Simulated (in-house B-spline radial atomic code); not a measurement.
**Th³⁺: excited configurations**

Aim: the energies of several excited configurations of Th³⁺ above a reference configuration, each from its own self-consistent run.

Method: scalar-relativistic (spin-free one-electron X2C) CAM-B3LYP, spin-polarised, spherical density, exact exchange averaged over the configuration, Fermi nucleus, basis-set limit. Code: in-house B-spline radial atomic code version 1.

### 1 The atom as given

- element: thorium (Z = 90)
- charge: +3
- electrons: 87
- configuration: [Rn] 5f1
- Hamiltonian: scalar-relativistic (X2C)
- nucleus: Fermi, rms radius 5.785 fm

The outer shells:

[Rn] 5f1
```
[Rn] core
5f [↑ ][  ][  ][  ][  ][  ][  ]
```

Where spins are not typed, each open shell is filled with up spins first.

### 2 The base configuration

The run's settings:

```ini
Z = 90
electrons = 87.0
configuration = [Rn] 5f1
hamiltonian = x2c
method = camb3lyp
spin_polarised = True
nucleus = fermi
rms_radius = 5.7848
mass_number = 232
atomic_mass = 232.038053606
speed_of_light = 137.035999084
exact_exchange = averaged over the configuration
```

On the command line:

```bash
$ python run_scf.py task.json out
```

The settings of every run stand in task.json; they run in order.

Main fields of the result record, rounded:

```text
status: converged
scf [iteration, energy, orbital gradient]:
  - [1, -26451.2569189, 1.28]
  - [2, -26455.090025, 0.178]
  - [3, -26455.7557298, 0.0491]
  - [4, -26455.817751, 0.0177]
  - [5, -26455.8235782, 0.00613]
  - [6, -26455.8247015, 0.00119]
  - [7, -26455.8247294, 0.000319]
  - [8, -26455.8247326, 2.58e-05]
  - [9, -26455.8247326, 1.55e-06]
  - [10, -26455.8247326, 3.85e-07]
energy [hartree]: {"total": -26455.8247326, "kinetic": 32039.9638505, "nuclear": -67905.6404038, "coulomb": 9876.77917463, "exact_exchange": -94.2938229223, "xc": -372.633530957}
orbitals [hartree, bohr; first row names the columns]:
  - ["name", "occ", "eps", "<r>", "<r^2>", "<1/r>", "r_max"]
  - ["1s up", 1.0, -4029.2451, 0.013174, 0.00024984, 135.39, 0.0073847]
  - ["1s down", 1.0, -4029.2451, 0.013174, 0.00024984, 135.39, 0.0073847]
  - ["2s up", 1.0, -748.78954, 0.058223, 0.0040892, 32.294, 0.049733]
  - ["2s down", 1.0, -748.78956, 0.058223, 0.0040891, 32.294, 0.049733]
  - ["2p up", 3.0, -631.72301, 0.054052, 0.0035973, 24.053, 0.041584]
  - ["2p down", 3.0, -631.72303, 0.054052, 0.0035973, 24.053, 0.041584]
  - ["3s up", 1.0, -188.83661, 0.15206, 0.026619, 11.431, 0.14137]
  - ["3s down", 1.0, -188.83361, 0.15206, 0.026619, 11.431, 0.14137]
  - ["3p up", 3.0, -155.88639, 0.1553, 0.028103, 9.283, 0.14286]
  - ["3p down", 3.0, -155.88319, 0.1553, 0.028102, 9.2831, 0.14285]
  - ["3d up", 5.0, -124.18836, 0.14214, 0.023632, 8.4279, 0.11699]
  - ["3d down", 5.0, -124.18558, 0.14214, 0.023631, 8.428, 0.11699]
  - ["4s up", 1.0, -48.336151, 0.33168, 0.12432, 4.7932, 0.31556]
  - ["4s down", 1.0, -48.33412, 0.33169, 0.12432, 4.793, 0.31556]
  - ["4p up", 3.0, -37.454835, 0.35487, 0.14319, 4.0325, 0.33473]
  - ["4p down", 3.0, -37.453087, 0.35487, 0.14319, 4.0324, 0.33474]
  - ["4d up", 5.0, -25.541044, 0.37058, 0.15819, 3.5831, 0.33946]
  - ["4d down", 5.0, -25.539142, 0.37058, 0.15818, 3.583, 0.33947]
  - ["5s up", 1.0, -11.322808, 0.69965, 0.54722, 2.0686, 0.66163]
  - ["5s down", 1.0, -11.312196, 0.69929, 0.54664, 2.0699, 0.66145]
  - ["5p up", 3.0, -7.9674606, 0.78421, 0.69035, 1.7408, 0.73138]
  - ["5p down", 3.0, -7.9526289, 0.78363, 0.68931, 1.7424, 0.73107]
  - ["4f up", 7.0, -13.05118, 0.37043, 0.16115, 3.2189, 0.29657]
  - ["4f down", 7.0, -13.047575, 0.37043, 0.16113, 3.2188, 0.2966]
  - ["5d up", 5.0, -4.1759547, 0.93427, 0.99211, 1.4144, 0.83672]
  - ["5d down", 5.0, -4.1535745, 0.93308, 0.98958, 1.4165, 0.83599]
  - ["6s up", 1.0, -2.552803, 1.5542, 2.6953, 0.85985, 1.426]
  - ["6s down", 1.0, -2.5315965, 1.5565, 2.7038, 0.85827, 1.4265]
  - ["6p up", 3.0, -1.6994623, 1.8637, 3.8883, 0.69368, 1.6802]
  - ["6p down", 3.0, -1.6816716, 1.8698, 3.9148, 0.69094, 1.6827]
  - ["5f up", 1.0, -0.94734089, 1.572, 3.0026, 0.84135, 1.1657]
sum_r [bohr^k]: {"-1": 792.6656, "1": 46.13127, "2": 52.38627}
```

Run time: 2.3 s. Hardware: 1 thread, shared host.

### 3 [Xe] 4f13 5d10 5f1 6s2 6p6 6d1

Changes to the settings of step 2:

```diff
@@ -2,3 +2,3 @@
 electrons = 87.0
-configuration = [Rn] 5f1
+configuration = [Xe] 4f13 5d10 5f1 6s2 6p6 6d1
 hamiltonian = x2c
```

Result record:

```text
status: converged
scf [iteration, energy, orbital gradient]:
  - [1, -26436.9205315, 1.28]
  - [2, -26441.6947134, 0.24]
  - [3, -26443.3177384, 0.0615]
  - [4, -26443.4140763, 0.0192]
  - [5, -26443.4224298, 0.00707]
  - [6, -26443.4239688, 0.00165]
  - [7, -26443.4240181, 0.00051]
  - [8, -26443.4240247, 2.6e-05]
  - [9, -26443.4240247, 2.02e-06]
  - [10, -26443.4240247, 1.06e-07]
energy [hartree]: {"total": -26443.4240247, "kinetic": 32030.259556, "nuclear": -67808.8834693, "coulomb": 9799.98703057, "exact_exchange": -93.5203988876, "xc": -371.266743112}
orbitals [hartree, bohr; first row names the columns]:
  - ["name", "occ", "eps", "<r>"]
  - ["1s up", 1.0, -4030.3419, 0.013174]
  - ["1s down", 1.0, -4030.3421, 0.013174]
  - ["2s up", 1.0, -749.96512, 0.058227]
  - ["2s down", 1.0, -749.96205, 0.058226]
  - ["2p up", 3.0, -632.89122, 0.054056]
  - ["2p down", 3.0, -632.88844, 0.054056]
  - ["3s up", 1.0, -190.12632, 0.15206]
  - ["3s down", 1.0, -190.07514, 0.15204]
  - ["3p up", 3.0, -157.17445, 0.1553]
  - ["3p down", 3.0, -157.11903, 0.15527]
  - ["3d up", 5.0, -125.46974, 0.14215]
  - ["3d down", 5.0, -125.42012, 0.14211]
  - ["4s up", 1.0, -49.444874, 0.33082]
  - ["4s down", 1.0, -49.366966, 0.33088]
  - ["4p up", 3.0, -38.519744, 0.35357]
  - ["4p down", 3.0, -38.444169, 0.35367]
  - ["4d up", 5.0, -26.578591, 0.36842]
  - ["4d down", 5.0, -26.496847, 0.3686]
  - ["5s up", 1.0, -11.894131, 0.6918]
  - ["5s down", 1.0, -11.858671, 0.69196]
  - ["5p up", 3.0, -8.4655782, 0.77254]
  - ["5p down", 3.0, -8.4304769, 0.77265]
  - ["4f up", 7.0, -14.112141, 0.36594]
  - ["4f down", 6.0, -14.037784, 0.36628]
  - ["5d up", 5.0, -4.5789866, 0.91052]
  - ["5d down", 5.0, -4.5403714, 0.91039]
  - ["5f up", 1.0, -1.1716769, 1.4009]
  - ["6s up", 1.0, -2.740879, 1.5129]
  - ["6s down", 1.0, -2.7047356, 1.5122]
  - ["6p up", 3.0, -1.8436813, 1.8016]
  - ["6p down", 3.0, -1.8031354, 1.8021]
  - ["6d up", 1.0, -0.95776959, 2.528]
sum_r [bohr^k]: {"-1": 791.5946, "1": 47.24111, "2": 56.13958}
energy_minus_base [hartree]: 12.4007078
```

Wall time 2.6 s (1 thread, shared host).

energy_minus_base is the energy less that of the reference run.

### 4 Configuration [Xe] 4f14 5d9 5f1 6s2 6p6 7f1

Changes to the settings of step 3:

```diff
@@ -2,3 +2,3 @@
 electrons = 87.0
-configuration = [Xe] 4f13 5d10 5f1 6s2 6p6 6d1
+configuration = [Xe] 4f14 5d9 5f1 6s2 6p6 7f1
 hamiltonian = x2c
```

Result record:

```text
status: converged
scf [iteration, energy, orbital gradient]:
  - [1, -26445.7180951, 1.28]
  - [2, -26450.9290048, 0.203]
  - [3, -26451.744777, 0.0625]
  - [4, -26451.8187641, 0.021]
  - [5, -26451.8298575, 0.00642]
  - [6, -26451.8311859, 0.00092]
  - [7, -26451.8312041, 0.000782]
  - [8, -26451.831207, 0.000411]
  - [9, -26451.8312081, 0.000236]
  - [10, -26451.831208, 4.74e-06]
  - [11, -26451.8312081, 5.16e-07]
energy [hartree]: {"total": -26451.8312081, "kinetic": 32036.578849, "nuclear": -67847.8552761, "coulomb": 9825.31742999, "exact_exchange": -93.8627087812, "xc": -372.009502127}
orbitals [hartree, bohr; first row names the columns]:
  - ["name", "occ", "eps", "<r>"]
  - ["1s up", 1.0, -4029.8956, 0.013174]
  - ["1s down", 1.0, -4029.8954, 0.013174]
  - ["2s up", 1.0, -749.45374, 0.058223]
  - ["2s down", 1.0, -749.44525, 0.058223]
  - ["2p up", 3.0, -632.38701, 0.054052]
  - ["2p down", 3.0, -632.37922, 0.054052]
  - ["3s up", 1.0, -189.48204, 0.15205]
  - ["3s down", 1.0, -189.47446, 0.15205]
  - ["3p up", 3.0, -156.53174, 0.15529]
  - ["3p down", 3.0, -156.52348, 0.15529]
  - ["3d up", 5.0, -124.83764, 0.14213]
  - ["3d down", 5.0, -124.82694, 0.14213]
  - ["4s up", 1.0, -48.969753, 0.33164]
  - ["4s down", 1.0, -48.958319, 0.33165]
  - ["4p up", 3.0, -38.08642, 0.35481]
  - ["4p down", 3.0, -38.075744, 0.35481]
  - ["4d up", 5.0, -26.172017, 0.37048]
  - ["4d down", 5.0, -26.15877, 0.37054]
  - ["5s up", 1.0, -11.925208, 0.6979]
  - ["5s down", 1.0, -11.868091, 0.69699]
  - ["5p up", 3.0, -8.5523885, 0.78049]
  - ["5p down", 3.0, -8.4803006, 0.77961]
  - ["4f up", 7.0, -13.681043, 0.37021]
  - ["4f down", 7.0, -13.666995, 0.37004]
  - ["5d up", 5.0, -4.7243462, 0.92263]
  - ["5d down", 4.0, -4.6577941, 0.92268]
  - ["5f up", 1.0, -1.3697932, 1.4028]
  - ["6s up", 1.0, -2.9494871, 1.5118]
  - ["6s down", 1.0, -2.9128292, 1.5187]
  - ["6p up", 3.0, -2.0396819, 1.7861]
  - ["6p down", 3.0, -2.0133851, 1.7968]
  - ["7f up", 1.0, -0.30869929, 8.1156]
sum_r [bohr^k]: {"-1": 792.0251, "1": 52.48006, "2": 122.4287}
energy_minus_base [hartree]: 3.99352452
```

Wall time 2.8 s (1 thread, shared host).

Radial density 4πr²n(r) and radial functions P(r) = rR(r):

```
r (bohr)      4πr²n  5d down    5f up    7f up
 0.00211      70.28   0.0002   0.0000   0.0000
 0.00348      103.9   0.0007   0.0000   0.0000
 0.00574      132.1   0.0025   0.0000   0.0000
 0.00947      134.3   0.0090   0.0001   0.0000
  0.0156      114.6   0.0301   0.0005   0.0001
  0.0258      132.9   0.0926   0.0030   0.0004
  0.0425      175.8   0.2359   0.0151   0.0021
  0.0701      139.7   0.4334   0.0627   0.0087
   0.116      167.0   0.3791   0.1980   0.0276
   0.191      107.5  -0.2720   0.3995   0.0552
   0.315      118.7  -0.6329   0.3750   0.0499
   0.519      47.49   0.4413  -0.1734  -0.0292
   0.856      27.56   1.2125  -0.8137  -0.1064
    1.41      10.39   0.5704  -0.8318  -0.0344
    2.33      2.806   0.0685  -0.3822   0.2003
    3.84     0.1334   0.0015  -0.0572   0.2744
    6.33    0.05624   0.0000  -0.0189  -0.2364
    10.4     0.1148   0.0000  -0.0224  -0.3381
    17.2  0.0006502   0.0000  -0.0017  -0.0254
    28.4  5.614e-09   0.0000   0.0000  -0.0001
```

On the record's full grid the radial density has clear maxima near r = 0.0074, 0.043, 0.12, 0.32, 8.1 bohr.

X-ray form factor of the spherical density:

```
sinθ/λ (1/Å)  f (electrons)
           0         87.000
         0.1         82.714
         0.2         75.002
         0.3         66.861
         0.4         59.934
         0.6         49.177
         0.8         40.834
           1         34.413
         1.4         25.225
         1.8         19.171
         2.5         14.013
           4          8.439
           6          4.996
```

(Part 1 of 2 ends here.)
